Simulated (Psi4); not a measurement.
**GeN2H4 (SMILES [NH2][Ge][NH2]): wB97M-V/cc-pVTZ (density fitting with def2-universal-jkfit, sweep point 4)**

Aim: the vertical electron affinity of GeN2H4 at wB97M-V/cc-pVTZ (density fitting with def2-universal-jkfit, sweep point 4), from 2 runs. 

The results are computed with Psi4 1.11.

4 further runs of the same task are left out: 4 set aside as unsound or not needed. Runs told in other sessions of the task aren't counted.

## (1) The system as given

GeN2H4: 7 atoms, total charge 0, spin state singlet. SMILES: `[NH2][Ge][NH2]`. The shape is that of a PBE0-D4/def2-TZVP optimisation. This is one conformer, not always the lowest.

Bond lengths: N1–Ge2 1.827 Å, Ge2–N3 1.827 Å, N1–H4 1.006 Å, N1–H5 1.008 Å, N3–H6 1.008 Å, N3–H7 1.006 Å. Angles: N1–Ge2–N3 97.3°, Ge2–N1–H4 120.9°, Ge2–N1–H5 126.9°, Ge2–N3–H6 126.9°, Ge2–N3–H7 120.9°, H4–N1–H5 112.3°, H6–N3–H7 112.3°.

## (2) A single-point energy at wB97M-V/cc-pVTZ (density fitting with def2-universal-jkfit, sweep point 4)

File input.in:

```
memory 1600 mb

molecule geom {
  0 1
  N     -1.179700     0.092100    -0.683900
  Ge    -0.069700    -1.237600    -0.102500
  N      1.194700    -0.165000     0.665000
  H     -2.029900    -0.124000    -1.176400
  H     -1.047800     1.084700    -0.566600
  H      1.191600     0.842500     0.702200
  H      2.002000    -0.560700     1.116500
  symmetry c1
}

set {
  basis                cc-pVTZ
  reference            rks
  puream               true
  scf_type             df
  dft_radial_points    50
  dft_spherical_points 194
  df_basis_scf         def2-universal-jkfit
}

e_tot = energy('wb97m-v')
print_variables()
```

Command:

```console
$ psi4 input.in input.out -n 1
```

input.out (excerpt; [...] marks lines left out):

```text
[...]
  Running in c1 symmetry.
[...]
  Nuclear repulsion =  186.522419598915889
[...]
  Multiplicity = 1
[...]
  Nalpha       = 25
  Nbeta        = 25
[...]
    Number of basis functions: 159
[...]
   @DF-RKS iter   1: -2187.74630931862248   -2.93268e+00   1.30301e-02 ADIIS/DIIS
[...]
   @DF-RKS iter   8: -2188.87289696189509   -2.19600e-07   5.15746e-07 DIIS
[...]
    Orbital Energies [Eh]
    ---------------------
    Doubly Occupied:
       1A   -399.316313     2A    -50.044821     3A    -44.449723
       4A    -44.447895     5A    -44.447022     6A    -14.475463
       7A    -14.475454     8A     -6.373390     9A     -4.511351
      10A     -4.506097    11A     -4.501970    12A     -1.306765
      13A     -1.304147    14A     -1.302464    15A     -1.300681
      16A     -1.296487    17A     -0.962236    18A     -0.935285
      19A     -0.621869    20A     -0.592973    21A     -0.572424
      22A     -0.474233    23A     -0.387422    24A     -0.338075
      25A     -0.330280
[...]
  @DF-RKS Final Energy: -2188.87289696189509
   => Energetics <=
    Nuclear Repulsion Energy =            186.5224195989158886
    One-Electron Energy =               -3418.6765877525008364
    Two-Electron Energy =                1116.8869243084320715
    DFT Exchange-Correlation Energy =     -73.8109704869201266
    Empirical Dispersion Energy =           0.0000000000000000
    VV10 Nonlocal Energy =                  0.2053173701779925
    Total Energy =                      -2188.8728969618950941
[...]
 Multipole Moments:
 ------------------------------------------------------------------------------------
     Multipole            Electronic (a.u.)      Nuclear  (a.u.)        Total (a.u.)
 ------------------------------------------------------------------------------------
 L = 1.  Multiply by 2.5417464519 to convert [e a0] to [Debye]
 Dipole X            :         -0.4696600            0.5055884            0.0359284
 Dipole Y            :         -7.3336558            7.9177414            0.5840856
 Dipole Z            :         -0.5711760            0.6192656            0.0480896
 Magnitude           :                                                    0.5871622
[...]
```

Run time: 61 s. Hardware: 1 thread of Intel Xeon 6975P-C (Granite Rapids), shared host; peak memory 1.6 GiB.

## (3) The doublet anion at the same level

File calc.dat:

```
memory 1600 MB

molecule system {
  -1 2
  N     -1.179700     0.092100    -0.683900
  Ge    -0.069700    -1.237600    -0.102500
  N      1.194700    -0.165000     0.665000
  H     -2.029900    -0.124000    -1.176400
  H     -1.047800     1.084700    -0.566600
  H      1.191600     0.842500     0.702200
  H      2.002000    -0.560700     1.116500
  symmetry c1
}

set reference uks
set puream true
set scf_type df
set dft_radial_points 50
set dft_spherical_points 194
set maxiter 100
set df_basis_scf def2-universal-jkfit

result, w = energy("wb97m-v/cc-pVTZ", return_wfn=True)
print_variables()
```

Command:

```console
$ psi4 calc.dat calc.out -n 1
```

calc.out (excerpt; [...] marks lines left out):

```text
[...]
  Running in c1 symmetry.
[...]
  Nuclear repulsion =  186.522419598915889
[...]
  Multiplicity = 2
[...]
  Nalpha       = 26
  Nbeta        = 25
[...]
    Number of basis functions: 159
[...]
   @DF-UKS iter   1: -2187.36388727141275   -2.55026e+00   1.39148e-02 DIIS/ADIIS
[...]
   @DF-UKS iter  10: -2188.81971103919250   -3.12268e-07   6.96340e-07 DIIS
[...]
   @S^2 Observed:                7.533252749E-01
[...]
    Orbital Energies [Eh]
    ---------------------
    Alpha Occupied:
       1A   -399.061944     2A    -49.791369     3A    -44.195783
       4A    -44.195050     5A    -44.194230     6A    -14.257540
       7A    -14.257533     8A     -6.120036     9A     -4.255047
      10A     -4.253749    11A     -4.251165    12A     -1.053823
      13A     -1.051774    14A     -1.049482    15A     -1.046556
      16A     -1.046414    17A     -0.753068    18A     -0.728371
      19A     -0.405464    20A     -0.389437    21A     -0.368295
      22A     -0.260680    23A     -0.183833    24A     -0.140585
      25A     -0.110817    26A      0.057989
    Alpha Virtual:
[...]
  @DF-UKS Final Energy: -2188.81971103919250
   => Energetics <=
    Nuclear Repulsion Energy =            186.5224195989158886
    One-Electron Energy =               -3430.3807082880439339
    Two-Electron Energy =                1128.7447017256367872
    DFT Exchange-Correlation Energy =     -73.9134043049041054
    Empirical Dispersion Energy =           0.0000000000000000
    VV10 Nonlocal Energy =                  0.2072802292026995
    Total Energy =                      -2188.8197110391924980
  UHF NO Occupations:
  HONO-2 :   24  A 1.9997070
  HONO-1 :   25  A 1.9988665
[...]
 Multipole Moments:
 ------------------------------------------------------------------------------------
     Multipole            Electronic (a.u.)      Nuclear  (a.u.)        Total (a.u.)
 ------------------------------------------------------------------------------------
 L = 1.  Multiply by 2.5417464519 to convert [e a0] to [Debye]
 Dipole X            :         -0.4474286            0.5055884            0.0581598
 Dipole Y            :         -6.9873172            7.9177414            0.9304242
 Dipole Z            :         -0.5442959            0.6192656            0.0749697
 Magnitude           :                                                    0.9352498
[...]
```

It took 80 s on 1 thread of Intel Xeon 6975P-C (Granite Rapids), shared host; peak memory 1.6 GiB.

## (4) Summary of results

Level: wB97M-V/cc-pVTZ (density fitting with def2-universal-jkfit, sweep point 4).

| quantity | value |
| --- | --- |
| singlet GeN2H4: total energy | -2188.87290 Eh |
| singlet GeN2H4: dipole moment | 1.49 D |
| singlet GeN2H4: HOMO energy | -8.99 eV |
| singlet GeN2H4: LUMO energy | 1.33 eV |
| singlet GeN2H4: HOMO–LUMO gap | 10.31 eV |
| doublet anion: total energy | -2188.81971 Eh |
| doublet anion: HOMO energy (highest over α and β) | 1.58 eV |
| doublet anion: LUMO energy (lowest over α and β) | 7.09 eV |
| doublet anion: ⟨S²⟩ | 0.753 |
| vertical electron affinity (to the doublet anion) | -1.447 eV |

The anion lies 1.45 eV (140 kJ/mol) above the neutral: the electron isn't bound at this level, and such a value depends on the basis. Without diffuse functions anions come out too high. The HOMO (doublet anion) lies at positive energy, 1.58 eV, from the functional's self-interaction, a short basis or an electron that isn't bound; only total energies against the neutral tell.
